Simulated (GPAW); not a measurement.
Input of a GPAW 26.7.0 run:

run.py

```python
from ase.dft.bandgap import bandgap
from ase.io import read, write
from ase.units import GPa
from gpaw import GPAW, PW

atoms = read('POSCAR')

calc = GPAW(mode=PW(500),
            xc='PBE',
            kpts={'size': (7, 7, 7), 'gamma': True},
            occupations={'name': 'fermi-dirac', 'width': 0.05},
            nbands=25,
            maxiter=120,
            txt='gpaw.txt')
atoms.calc = calc
energy = atoms.get_potential_energy()
forces = atoms.get_forces()
stress = atoms.get_stress()
calc.write('gs.gpw')
write('result.traj', atoms)
print(f'Energy: {energy:.6f} eV')
print('Forces (eV/A):')
print(forces.round(4))
print('Stress (GPa):', (stress / GPa).round(3))
print('Fermi level:', round(calc.get_fermi_level(), 4), 'eV')
print(f'Gap: {bandgap(calc)[0]:.4f} eV, direct: {bandgap(calc, direct=True)[0]:.4f} eV')
```

POSCAR

```
WAu
1.0
    0.0000000000      2.7479792600      2.7479792600
    2.7479792600      0.0000000000      2.7479792600
    2.7479792600      2.7479792600      0.0000000000
W Au
1 1
Direct
    0.0000000000      0.0000000000      0.0000000000
    0.7500000000      0.7500000000      0.7500000000
```

Potentials or basis: GPAW PAW data sets (gpaw-data 1.2.1), pw.

Launch:

```sh
$ OMP_NUM_THREADS=1 python run.py
```

(1) What does it give for the pressure?

(2) What does it give for the band gap on the k mesh?

## Answers

(1) 34.2 GPa.

(2) none (metal or under the smearing width).

Caveat: with this Au data set, volumes or pressures lay over 1.5 % or 2 GPa off other programs in two to four cells of ten; the cutoff is short for stress and forces, so pressures can be off by a GPa or more; the pressure on the cell as given is tens of GPa.

A run of the PBE single point behind this (2 atoms in its input) took 14 s of wall time on one thread of Arm Neoverse V1. The host was shared with other jobs.
